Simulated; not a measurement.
# TiW2C3: from a guess to a relaxed structure

Aim: relax a trial structure of TiW2C3 and see where it ends.

Program: an electronic-structure code. Level of theory: DFT PBE, scalar-relativistic, plane waves, PAW. These are calculated values, not measurements.

1 further run of the same task is left out (set aside as unsound or not needed).

### Step 1. The structure to begin with

It takes space group P-6m2 (No. 187, hexagonal). Conventional cell: a = 3.254 Å, b = 3.254 Å, c = 9.527 Å, α = 90.00°, β = 90.00°, γ = 120.00°. Ti (site symmetry -6m2) has 6 C at 2.46 Å as nearest neighbours. Around W (site symmetry 3m) lie 6 C at 2.46 Å. Around C (site symmetry 3m) lie 3 W at 2.46 Å and 3 Ti at 2.46 Å. Around C (site symmetry -6m2) lie 6 W at 2.46 Å.

As a file:

```
CELL_PARAMETERS angstrom
3.25401 0.00000 0.00000
-1.62700 2.81805 0.00000
0.00000 0.00000 9.52725
ATOMIC_POSITIONS crystal
Ti 0.00000 0.00000 0.00000
W 0.00000 0.00000 0.66667
W 0.00000 0.00000 0.33333
C 0.66667 0.33333 0.83333
C 0.66667 0.33333 0.16667
C 0.66667 0.33333 0.50000
```

The start is an ordering of an alloy on its end members' structure types: elements ordered on the sites of the WC type, W/Ti on W (P-6m2, No. 187).

### Step 2. The guess as it stands, on a coarse mesh

Input file input.yaml:

```yaml
crystal:
  lattice:
    - [3.25400568, 0.0, 0.0]
    - [-1.62700284, 2.81805158, 0.0]
    - [0.0, 0.0, 9.52724516]
  atoms:
    - { symbol: Ti, position: [0.0, 0.0, 0.0] }
    - { symbol: W, position: [0.0, 0.0, 0.66666667] }
    - { symbol: W, position: [0.0, 0.0, 0.33333333] }
    - { symbol: C, position: [0.66666667, 0.33333333, 0.83333333] }
    - { symbol: C, position: [0.66666667, 0.33333333, 0.16666667] }
    - { symbol: C, position: [0.66666667, 0.33333333, 0.5] }
basis:
  ecutwfc: 420
kpoints:
  mp_grid: { grid: [6, 6, 2] }
hamiltonian:
  xc: pbe
scf:
  occupations: { method: gaussian, width: 0.1 }
  lower_state_search: "off"
output:
  forces: true
  stress: true
  eigenvalues: true
```

On the command line:

```
> dft run input.yaml --threads 1 --pin off --max-ram 2560MiB --backend cpu --events-out ev --progress --plain --runs-dir out
```

The log of the run, shortened:

```text
Warning: RAYON_NUM_THREADS=1 ignored (pool sized by the plan → 1); use --threads N
[...]
Pseudopotentials: kind: paw
Pseudopotential: Ti, paw, valence charge 12, recommended cutoff 420 eV (normal), Ti.paw
Pseudopotential: W, paw, valence charge 14, recommended cutoff 420 eV (normal), W.paw
Pseudopotential: C, paw, valence charge 4, recommended cutoff 420 eV (normal), C.paw
Functional definition: PBE
[...]
Crystal: 6 atoms, lattice volume = 87.364 Å³
Basis set: ecut = 420 eV, 1759 PW (Γ), exchange–correlation on 48×48×128 points (8 copies of the dense FFT grid, shifted against one another)
Bands: 32, of which v1, the nominal top of the filled ones, is band 26 counted from 1 (25 counted from 0)
Symmetry: 12 space group operations
Space group: P-6m2 (ITA 187), of the structure as read, at distance tolerance 4.4e-5 Å
k-points: 14 of 72 (time reversal used)
[...]
SCF iter   1: F=—  HF=-24017.749385 eV  |F-HF|=—  |Δ(HF+E_count)|=         —  Δρ=2.45e-2  dr2=2.82e0  ethr=1.77e-3  ⟨swp⟩=4.2  Hψ=1731  notcnv=0
[...]
SCF iter   9: F=-24017.618220 eV  HF=-24017.618220 eV  |F-HF|=8.88e-9  |Δ(HF+E_count)|=   3.03e-8  Δρ=2.79e-6  dr2=1.47e-8  ethr=1.92e-10  ⟨swp⟩=7.9  Hψ=1582  notcnv=0
[...]
SCF converged after 9 iterations
Free energy (F): -24017.618220 eV
[...]
E sigma→0 (E₀):  -24017.604215 eV
Entropy (-TS):   -0.028010 eV (-4.668 meV/atom)
Fermi energy:    12.078356 eV
[...]
--- Forces (eV/Å), atoms counted from 1 ---
  atom   1  Ti    -0.00000000     0.00000000     0.00000000
  atom   2  W      0.00000000     0.00000000     0.28352292
  atom   3  W     -0.00000000     0.00000000    -0.28352292
  atom   4  C     -0.00000000     0.00000000    -1.38105425
  atom   5  C     -0.00000000     0.00000000     1.38105425
  atom   6  C      0.00000000     0.00000000     0.00000000
[...]
--- Stress (GPa, compression-positive) ---
      -47.252182       0.000000       0.000000
        0.000000     -47.252182       0.000000
        0.000000       0.000000     -63.544227
  P = ⅓ Tr σ = -52.6829 GPa (-526.829 kbar)
--- Band table (eV; the first three rows and the last of 14) ---
[...]
```

Wall time 1.6 s (1 thread of Intel Xeon 6975P-C (Granite Rapids), shared host); peak memory 0.38 GiB.

Read-out: pressure -52.7 GPa, largest force 1.38 eV/Å, gap on this mesh none (metal). A cheap, loose relaxation comes first.

### Step 3. A loose first relaxation

input.yaml: that of step 2 with these lines changed.

```diff
@@ -25 +25,6 @@
   eigenvalues: true
+relax:
+  adjacent_minimum: "off"
+  f_tol: 0.04
+  max_steps: 70
+  cell: { stress_tol: 0.4 }
```

On the command line:

```
> dft run input.yaml --threads 1 --pin off --max-ram 2560MiB --backend cpu --events-out ev --progress --plain --runs-dir out
```

The log of the run:

```text
Warning: RAYON_NUM_THREADS=1 ignored (pool sized by the plan → 1); use --threads N
Engine: dft, x86_64-unknown-linux-gnu
[... 5 set-up lines as earlier in the session ...]
  parameter kappa = 0.804
  parameter beta = 0.06672455060314922
  exchange = pbe_x(kappa = kappa, mu = beta*pi^2/3)
  correlation = pbe_c(beta = beta)
Crystal: 6 atoms, lattice volume = 87.364 Å³
Basis set: ecut = 420 eV, 1759 PW (Γ), exchange–correlation on 48×48×128 points (8 copies of the dense FFT grid, shifted against one another)
Bands: 32, of which v1, the nominal top of the filled ones, is band 26 counted from 1 (25 counted from 0)
[... 2 set-up lines as earlier in the session ...]
k-points: 14 of 72 (time reversal used)
Non-local potential: Ti, projectors of the file, l = 0: 3, l = 1: 2, l = 2: 3, l = 3: 1
Non-local potential: W, projectors of the file, l = 0: 3, l = 1: 2, l = 2: 2, l = 3: 1
Non-local potential: C, projectors of the file, l = 0: 2, l = 1: 2, l = 2: 1
PAW form: soft (Blöchl's): semilocal exchange-correlation on the pseudo side does not see the compensation charge
PAW one-centre angular grid: Ti, 590 points (default); XC on 64 Gauss nodes
PAW one-centre angular grid: W, 590 points (default); XC on 64 Gauss nodes
PAW one-centre angular grid: C, 110 points (default); XC on 64 Gauss nodes
Initial density: superposition of atomic densities (neutral atoms: chi_scale 0, normalization atom), corrected by the library's trained network
Initial wavefunctions: pseudopotential atomic-orbital guess
Functional: x = pbe(κ = 0.804, μ = 0.2195149727645171), c = pbe(β = 0.06672455060314922)
SCF iter   1: F=—  HF=-24017.749385 eV  |F-HF|=—  |Δ(HF+E_count)|=         —  Δρ=2.45e-2  dr2=2.82e0  ethr=1.77e-3  ⟨swp⟩=4.2  Hψ=1731  notcnv=0
preconditioner: auto → Kerker (q_TF=auto, 2.502 Å⁻¹)  [metal: Δε(μ)=0.135 eV  Ē_g=5.681 eV  σ=0.100 eV  W_gap=0.49  n_scr=24 (ndim 8)  ℏωp=21.0 eV  f_vac=0.000  D(μ)=3.05/eV (n_scr^D=24)]
SCF iter   2: F=—  HF=-24017.645920 eV  |F-HF|=—  |Δ(HF+E_count)|=   1.03e-1  Δρ=9.30e-3  dr2=6.46e-1  ethr=1.77e-3  ⟨swp⟩=2.0  Hψ=621  notcnv=0  defer=11
SCF iter   3: F=—  HF=-24017.620639 eV  |F-HF|=—  |Δ(HF+E_count)|=   2.53e-2  Δρ=3.18e-3  dr2=1.24e-2  ethr=1.24e-3  ⟨swp⟩=1.6  Hψ=449  notcnv=0  defer=11
SCF iter   4: F=—  HF=-24017.618786 eV  |F-HF|=—  |Δ(HF+E_count)|=   1.85e-3  Δρ=1.04e-3  dr2=7.90e-3  ethr=2.39e-5  ⟨swp⟩=2.2  Hψ=643  notcnv=0  defer=11
SCF iter   5: F=—  HF=-24017.618186 eV  |F-HF|=—  |Δ(HF+E_count)|=   6.00e-4  Δρ=3.28e-4  dr2=2.08e-4  ethr=1.52e-5  ⟨swp⟩=1.1  Hψ=437  notcnv=0  defer=11
SCF iter   6: F=—  HF=-24017.618172 eV  |F-HF|=—  |Δ(HF+E_count)|=   1.44e-5  Δρ=1.35e-4  dr2=2.32e-5  ethr=4.00e-7  ⟨swp⟩=2.0  Hψ=627  notcnv=0  defer=11
SCF iter   7: F=—  HF=-24017.618220 eV  |F-HF|=—  |Δ(HF+E_count)|=   4.80e-5  Δρ=3.78e-5  dr2=3.56e-6  ethr=4.46e-8  ⟨swp⟩=2.0  Hψ=636  notcnv=0  defer=11
SCF iter   8: F=—  HF=-24017.618220 eV  |F-HF|=—  |Δ(HF+E_count)|=   1.04e-7  Δρ=9.66e-6  dr2=1.13e-7  ethr=6.84e-9  ⟨swp⟩=1.7  Hψ=488  notcnv=0  defer=11
SCF iter   9: F=-24017.618220 eV  HF=-24017.618220 eV  |F-HF|=8.95e-9  |Δ(HF+E_count)|=   3.02e-8  Δρ=2.78e-6  dr2=1.48e-8  ethr=1.92e-10  ⟨swp⟩=7.9  Hψ=1583  notcnv=0
SCF 1 converged in 9 iterations: F = -24017.618220 eV  dr2 = 1.48e-8
relax step   1: F+E_penalty+E_count = -24017.61821990 eV  Δ(F+E_penalty+E_count) = +0.000e0 eV  max|allowed force component| = 1.381e0 eV/Å  Δτ_max = 0.0000 Å  P = -52.683 GPa  Ω = 87.364 Å³  (9 SCF iters, dr2 threshold 1.00e-7 eV, accepted)
Crystal: 6 atoms, lattice volume = 77.093 Å³
Basis set: ecut = 420 eV, 1507 PW (Γ), exchange–correlation on 48×48×128 points (8 copies of the dense FFT grid, shifted against one another)
Initial density: handed on by an earlier stage of this run
Initial wavefunctions: those handed on with the density
SCF iter   1: F=—  HF=-24021.241449 eV  |F-HF|=—  |Δ(HF+E_count)|=         —  Δρ=3.88e-2  dr2=7.58e0  ethr=3.10e-3  ⟨swp⟩=8.9  Hψ=2089  notcnv=0
preconditioner: auto → Kerker (q_TF=auto, 2.555 Å⁻¹)  [metal: Δε(μ)=0.033 eV  Ē_g=6.162 eV  σ=0.100 eV  W_gap=0.18  n_scr=24 (ndim 8)  ℏωp=22.4 eV  f_vac=0.000  D(μ)=7.45/eV (n_scr^D=96)]
SCF iter   2: F=—  HF=-24020.964348 eV  |F-HF|=—  |Δ(HF+E_count)|=   2.77e-1  Δρ=1.67e-2  dr2=1.82e0  ethr=3.10e-3  ⟨swp⟩=1.6  Hψ=587  notcnv=0
SCF iter   3: F=—  HF=-24020.886264 eV  |F-HF|=—  |Δ(HF+E_count)|=   7.81e-2  Δρ=5.34e-3  dr2=1.72e-1  ethr=3.10e-3  ⟨swp⟩=1.4  Hψ=435  notcnv=0
SCF iter   4: F=—  HF=-24020.877331 eV  |F-HF|=—  |Δ(HF+E_count)|=   8.93e-3  Δρ=1.29e-3  dr2=2.68e-3  ethr=3.30e-4  ⟨swp⟩=1.5  Hψ=468  notcnv=0  defer=17
SCF iter   5: F=—  HF=-24020.877322 eV  |F-HF|=—  |Δ(HF+E_count)|=   9.49e-6  Δρ=5.59e-4  dr2=5.67e-4  ethr=5.15e-6  ⟨swp⟩=1.9  Hψ=587  notcnv=0  defer=17
SCF iter   6: F=—  HF=-24020.877306 eV  |F-HF|=—  |Δ(HF+E_count)|=   1.57e-5  Δρ=1.19e-4  dr2=2.01e-5  ethr=1.09e-6  ⟨swp⟩=2.4  Hψ=618  notcnv=0  defer=18
SCF iter   7: F=—  HF=-24020.877306 eV  |F-HF|=—  |Δ(HF+E_count)|=   4.43e-7  Δρ=3.49e-5  dr2=1.95e-6  ethr=3.87e-8  ⟨swp⟩=2.0  Hψ=575  notcnv=0  defer=18
SCF iter   8: F=-24020.877306 eV  HF=-24020.877306 eV  |F-HF|=2.64e-8  |Δ(HF+E_count)|=   1.44e-8  Δρ=8.67e-6  dr2=9.69e-8  ethr=1.15e-9  ⟨swp⟩=9.6  Hψ=1881  notcnv=0
SCF 2 converged in 8 iterations: F = -24020.877306 eV  dr2 = 9.69e-8
relax step   2: F+E_penalty+E_count = -24020.87730623 eV  Δ(F+E_penalty+E_count) = -3.259e0 eV  max|allowed force component| = 1.007e0 eV/Å  Δτ_max = 0.0367 Å  P = -41.970 GPa  Ω = 77.093 Å³  energy of the carried Pulay correction = +1.240e-2 eV  (8 SCF iters, dr2 threshold 6.00e-7 eV, accepted)
Crystal: 6 atoms, lattice volume = 67.428 Å³
Basis set: ecut = 420 eV, 1277 PW (Γ), exchange–correlation on 48×48×128 points (8 copies of the dense FFT grid, shifted against one another)
SCF iter   1: F=—  HF=-24023.195192 eV  |F-HF|=—  |Δ(HF+E_count)|=         —  Δρ=4.02e-2  dr2=6.20e0  ethr=3.10e-3  ⟨swp⟩=9.3  Hψ=2168  notcnv=0
preconditioner: auto → Resta (q_TF=auto, 2.613 Å⁻¹)  ε∞=12.8  [insulator: Δε(μ)=0.121 eV  Ē_g=6.966 eV  σ=0.100 eV  W_gap=0.53  n_scr=24 (ndim 8)  ℏωp=23.9 eV  f_vac=0.000  D(μ)=5.83/eV (n_scr^D=64)  ε∞_Penn≈12.8]
SCF iter   2: F=—  HF=-24022.875837 eV  |F-HF|=—  |Δ(HF+E_count)|=   3.19e-1  Δρ=1.39e-2  dr2=6.71e-1  ethr=3.10e-3  ⟨swp⟩=2.2  Hψ=625  notcnv=0  defer=13
preconditioner: auto → Kerker (q_TF=auto, 2.613 Å⁻¹)  [metal: Δε(μ)=0.038 eV  Ē_g=6.938 eV  σ=0.100 eV  W_gap=0.21  n_scr=24 (ndim 8)  ℏωp=23.9 eV  f_vac=0.000  D(μ)=4.99/eV (n_scr^D=52)]
SCF iter   3: F=—  HF=-24022.830738 eV  |F-HF|=—  |Δ(HF+E_count)|=   4.51e-2  Δρ=6.11e-3  dr2=1.03e-1  ethr=1.29e-3  ⟨swp⟩=2.1  Hψ=501  notcnv=0  defer=19
SCF iter   4: F=—  HF=-24022.823917 eV  |F-HF|=—  |Δ(HF+E_count)|=   6.82e-3  Δρ=1.12e-3  dr2=9.91e-4  ethr=1.99e-4  ⟨swp⟩=2.0  Hψ=511  notcnv=0  defer=20
SCF iter   5: F=—  HF=-24022.823940 eV  |F-HF|=—  |Δ(HF+E_count)|=   2.34e-5  Δρ=4.73e-4  dr2=8.03e-4  ethr=1.91e-6  ⟨swp⟩=2.0  Hψ=630  notcnv=0  defer=20
SCF iter   6: F=—  HF=-24022.823918 eV  |F-HF|=—  |Δ(HF+E_count)|=   2.22e-5  Δρ=2.79e-4  dr2=2.71e-4  ethr=1.54e-6  ⟨swp⟩=1.0  Hψ=428  notcnv=0  defer=20
SCF iter   7: F=—  HF=-24022.823878 eV  |F-HF|=—  |Δ(HF+E_count)|=   4.00e-5  Δρ=1.05e-4  dr2=4.18e-5  ethr=5.20e-7  ⟨swp⟩=1.0  Hψ=443  notcnv=0  defer=20
SCF iter   8: F=—  HF=-24022.823875 eV  |F-HF|=—  |Δ(HF+E_count)|=   2.89e-6  Δρ=2.47e-5  dr2=1.45e-6  ethr=8.04e-8  ⟨swp⟩=1.1  Hψ=431  notcnv=0  defer=20
SCF iter   9: F=-24022.823875 eV  HF=-24022.823875 eV  |F-HF|=1.59e-8  |Δ(HF+E_count)|=   1.29e-7  Δρ=4.86e-6  dr2=2.12e-8  ethr=1.15e-9  ⟨swp⟩=10.2  Hψ=1814  notcnv=0
SCF 3 converged in 9 iterations: F = -24022.823875 eV  dr2 = 2.12e-8
relax step   3: F+E_penalty+E_count = -24022.82387489 eV  Δ(F+E_penalty+E_count) = -1.947e0 eV  max|allowed force component| = 1.459e-1 eV/Å  Δτ_max = 0.0323 Å  P = -16.367 GPa  Ω = 67.428 Å³  energy of the carried Pulay correction = +2.559e-2 eV  (9 SCF iters, dr2 threshold 6.00e-7 eV, accepted)
[... 11 lines left out ...]
relax step   4: F+E_penalty+E_count = -24022.99180609 eV  Δ(F+E_penalty+E_count) = -1.679e-1 eV  max|allowed force component| = 1.999e-1 eV/Å  Δτ_max = 0.0176 Å  P = +7.986 GPa  Ω = 62.042 Å³  energy of the carried Pulay correction = +3.367e-2 eV  (7 SCF iters, dr2 threshold 6.00e-7 eV, accepted)
[... 11 lines left out ...]
relax step   5: F+E_penalty+E_count = -24023.03427443 eV  Δ(F+E_penalty+E_count) = -4.247e-2 eV  max|allowed force component| = 3.437e-2 eV/Å  Δτ_max = 0.0029 Å  P = +0.524 GPa  Ω = 63.522 Å³  energy of the carried Pulay correction = +3.140e-2 eV  (6 SCF iters, dr2 threshold 6.00e-7 eV, accepted)
[... 11 lines left out ...]
relax step   6: F+E_penalty+E_count = -24023.03518568 eV  Δ(F+E_penalty+E_count) = -9.113e-4 eV  max|allowed force component| = 1.188e-2 eV/Å  Δτ_max = 0.0003 Å  P = -0.616 GPa  Ω = 63.688 Å³  energy of the carried Pulay correction = +3.114e-2 eV  (6 SCF iters, dr2 threshold 6.00e-7 eV, accepted)
[... 12 lines left out ...]
relax step   7: F+E_penalty+E_count = -24023.03593785 eV  Δ(F+E_penalty+E_count) = -7.522e-4 eV  max|allowed force component| = 2.121e-3 eV/Å  Δτ_max = 0.0003 Å  P = -0.010 GPa  Ω = 63.585 Å³  energy of the carried Pulay correction = +3.130e-2 eV  (6 SCF iters, dr2 threshold 6.00e-7 eV, accepted)
Basis set: ecut = 420 eV, 1229 PW (Γ), exchange–correlation on 40×40×120 points (8 copies of the dense FFT grid, shifted against one another)
Initial wavefunctions: pseudopotential atomic-orbital guess (no wavefunctions were taken with the density)
iter 1 solved again at ethr=1.70e-7 eV; its pass at ethr=3.10e-3 eV (dr2=8.82e-5 eV) is discarded
SCF iter   1: F=—  HF=-24023.024239 eV  |F-HF|=—  |Δ(HF+E_count)|=         —  Δρ=6.76e-4  dr2=4.32e-5  ethr=1.70e-7  ⟨swp⟩=3.0  Hψ=2806  notcnv=0
preconditioner: auto → Kerker (q_TF=auto, 2.638 Å⁻¹)  [metal: Δε(μ)=0.027 eV  Ē_g=7.364 eV  σ=0.100 eV  W_gap=0.15  n_scr=24 (ndim 8)  ℏωp=24.6 eV  f_vac=0.000  D(μ)=4.49/eV (n_scr^D=50)]
SCF iter   2: F=—  HF=-24023.024265 eV  |F-HF|=—  |Δ(HF+E_count)|=   2.56e-5  Δρ=3.61e-4  dr2=1.07e-5  ethr=8.31e-8  ⟨swp⟩=2.0  Hψ=634  notcnv=0
SCF iter   3: F=—  HF=-24023.024275 eV  |F-HF|=—  |Δ(HF+E_count)|=   1.05e-5  Δρ=2.60e-5  dr2=9.48e-8  ethr=2.06e-8  ⟨swp⟩=2.7  Hψ=850  notcnv=0
SCF iter   4: F=—  HF=-24023.024282 eV  |F-HF|=—  |Δ(HF+E_count)|=   6.67e-6  Δρ=2.60e-6  dr2=2.94e-9  ethr=1.82e-10  ⟨swp⟩=2.3  Hψ=657  notcnv=0
iter 5 did not close the SCF: its close was put off for the readings that it lacked (scf_convergence_deferred on its scf_iter line)
SCF iter   5: F=-24023.024282 eV  HF=-24023.024282 eV  |F-HF|=1.82e-11  |Δ(HF+E_count)|=  2.07e-10  Δρ=4.37e-7  dr2=1.17e-10  ethr=5.65e-12  ⟨swp⟩=2.1  Hψ=623  notcnv=0
SCF iter   6: F=-24023.024282 eV  HF=-24023.024282 eV  |F-HF|=3.64e-12  |Δ(HF+E_count)|=  3.64e-12  Δρ=1.11e-7  dr2=8.10e-12  ethr=1.00e-12  ⟨swp⟩=2.2  Hψ=1208  notcnv=0
SCF 8 converged in 6 iterations: F = -24023.024282 eV  dr2 = 8.10e-12
relax step   8: F+E_penalty+E_count = -24023.02428180 eV  Δ(F+E_penalty+E_count) = +1.166e-2 eV  max|allowed force component| = 2.307e-3 eV/Å  Δτ_max = 0.0000 Å  P = -0.210 GPa  Ω = 63.585 Å³  stress off target by 2.25e-1 GPa  SCF on the basis re-selected at this cell (its energy is not comparable with the rows above)  (6 SCF iters)
basis re-selected at this cell: Δ(F+E_penalty+E_count) = +1.166e-2 eV, ΔP = -0.200 GPa vs the last step (what re-selecting the basis moved, of the pressure what is left beyond the Pulay correction that the steps carried, after the strain that the cell walked since its last selection, with what the two solves' SCF thresholds leave and, on support functions, any second-order correction that the steps lacked; it is no measure of the basis error at this ecutwfc). The dense FFT grid was sized anew with the basis: this SCF ran on 20×20×60 points, the steps before it on 24×24×64, so part of this shift can come from that change (see relax.cell in the input reference). This SCF's stress stands 2.25e-1 GPa from its target on what of the cell is left free (relax.cell.stress_tol is 4.00e-1 GPa) and its largest allowed force component is 2.31e-3 eV/Å (relax.f_tol is 4.00e-2 eV/Å): within both
SCF converged after 6 iterations
Free energy (F): -24023.024282 eV
Harris-Foulkes:  -24023.024282 eV  (|F-HF|=3.64e-12)
Internal energy: -24023.001826 eV  (E = F + TS)
E sigma→0 (E₀):  -24023.013054 eV
Entropy (-TS):   -0.022456 eV (-3.743 meV/atom)
Fermi energy:    17.908789 eV
--- Per-component energies (eV) ---
  E_band       = -259.602876
  E_kinetic    = 1443.195950
  E_local      = -2225.204254  (includes V_loc(G=0)·N_el)
  E_nonlocal   = 84.430002
  E_hartree    = 829.358779
  E_xc         = -778.912720
  E_vxc        = -782.862807  (∫ρ·V_xc dr)
  E_paw        = -18467.892132  (= ΣΔE_a)
  E_vpaw       = -437.879274  (= ΣTr[D̂ρ^β])
  E_aug_tail   = 0.000013  (compensation charges beyond the density's cutoff)
  E_ewald      = -4907.977464
  E_smearing   = -0.022456  (= −TS)
  E_closure    = -0.000000  (closes the sum)
  Σ components = -24023.024282   (vs F -24023.024282, Δ=0.00e0)
--- Forces (eV/Å), atoms counted from 1 ---
  atom   1  Ti     0.00000000     0.00000000     0.00000000
  atom   2  W      0.00000000     0.00000000    -0.00230740
  atom   3  W     -0.00000000     0.00000000     0.00230740
  atom   4  C      0.00000000     0.00000000     0.00091651
  atom   5  C      0.00000000     0.00000000    -0.00091651
  atom   6  C      0.00000000     0.00000000     0.00000000
  max |Σ_I F_I| component: 1.11e-15 eV/Å
--- Stress (GPa, compression-positive) ---
       -0.202583       0.000000       0.000000
        0.000000      -0.202583       0.000000
        0.000000       0.000000      -0.224856
  P = ⅓ Tr σ = -0.2100 GPa (-2.100 kbar)
--- Band table (eV; the first three rows and the last of 14) ---
  k-point 0: bands = ["-55.7544", "-55.7349", "-38.6537", "-20.2563", "-19.9106", "-19.7324", "-19.7324", "-19.6998", "-19.6998", "-14.7900", "-14.7717", "-14.7717", "4.2893", "6.3337", "7.1002", "11.7811", "12.4011", "15.0235", "15.0235", "15.3258", "15.9631", "15.9631", "16.4405", "16.4405", "18.5685", "18.5685", "18.6610", "18.6679", "18.6679", "20.7670", "20.8333", "21.2170"]
  k-point 1: bands = ["-55.7544", "-55.7350", "-38.6537", "-20.2644", "-19.9013", "-19.7323", "-19.7323", "-19.6999", "-19.6999", "-14.7918", "-14.7717", "-14.7717", "4.5319", "5.5042", "8.1319", "10.4477", "13.5478", "15.0896", "15.0896", "15.2719", "15.7742", "15.7742", "16.4908", "16.4908", "18.3252", "18.3252", "18.7481", "19.2761", "19.7728", "19.7728", "20.1608", "20.1608"]
  k-point 2: bands = ["-55.7424", "-55.7231", "-38.6354", "-20.2225", "-19.9151", "-19.8892", "-19.8704", "-19.7742", "-19.7402", "-14.8972", "-14.7996", "-14.7659", "4.9337", "6.7684", "7.2356", "12.1265", "12.6937", "13.9817", "15.0884", "15.4199", "15.5027", "15.8759", "16.0033", "16.0794", "17.0995", "18.0109", "18.0845", "18.7112", "19.1512", "21.0650", "21.3753", "21.5972"]
  k-point 13: bands = ["-55.7001", "-55.6813", "-38.5708", "-20.2513", "-20.2032", "-20.1999", "-20.1532", "-20.1089", "-19.7768", "-15.1283", "-15.0947", "-14.6820", "7.5514", "8.1615", "8.2016", "11.5804", "12.8126", "13.1286", "13.1970", "13.5902", "14.0762", "14.7631", "15.1469", "16.8487", "17.4899", "17.9867", "18.5239", "20.3865", "20.6753", "21.5691", "21.8851", "22.0932"]
--- Relaxed structure (7 steps of the walk, 7 accepted, 1 SCFs on fresh bases) ---
  F+E_penalty+E_count = -24023.02428180 eV   max|allowed force component| = 2.307e-3 eV/Å   (the final SCF, on the basis selected at the relaxed cell)
  cell:  # Å, volume = 63.5848 Å³
    - [2.950028584939997, 0.0, 0.0]
    - [-1.4750142924699985, 2.5547996964482973, 0.0]
    - [0.0, 0.0, 8.436651515689942]
  atoms:
    - { symbol: Ti, position: [-9.251858607474692e-18, -1.850371700815423e-17, 2.3708369923079293e-22] }
    - { symbol: W, position: [-9.251858607474694e-18, -1.8503717008154234e-17, 0.6686853604237261] }
    - { symbol: W, position: [-9.251858607474694e-18, -1.8503717008154234e-17, 0.3313146395762741] }
    - { symbol: C, position: [0.6666666666666667, 0.33333333333333337, 0.8282935413093516] }
    - { symbol: C, position: [0.6666666666666667, 0.33333333333333337, 0.1717064586906485] }
    - { symbol: C, position: [0.6666666666666667, 0.33333333333333337, 0.5] }
```

Run time: 14 s. Hardware: 1 thread of Intel Xeon 6975P-C (Granite Rapids), shared host; peak memory 0.41 GiB.

Step by step:

```csv
step,E - E(step 1) (eV/cell),largest force component (eV/Å),pressure (GPa),volume (Å³)
1,0.0000,1.3811,-52.68,87.36
2,-3.2591,1.0068,-41.97,77.09
3,-5.2057,0.1459,-16.37,67.43
4,-5.3736,0.1999,7.99,62.04
5,-5.4161,0.0344,0.52,63.52
6,-5.4170,0.0119,-0.62,63.69
7,-5.4177,0.0021,-0.01,63.58
8,-5.4061,0.0023,-0.21,63.58
```

Step 1 is the start. Step 8 repeats the geometry before it on a plane-wave basis chosen anew for that cell, so its energy need not be comparable with the rows above.

|  | before | after | change |
| --- | --- | --- | --- |
| a (Å) | 3.254 | 2.950 | -9.3 % |
| b (Å) | 3.254 | 2.950 | -9.3 % |
| c (Å) | 9.527 | 8.437 | -11.4 % |
| volume (Å³/atom) | 14.56 | 10.60 | -27.2 % |
| shortest distance (Å) | 2.460 | 2.171 | -11.7 % |
| space group (0.01 Å) | P-6m2 | P-6m2 | same |

The run keeps the 12 symmetry operations of the start, so it could not have lowered the symmetry.

(Continued in part 2 of 2.)
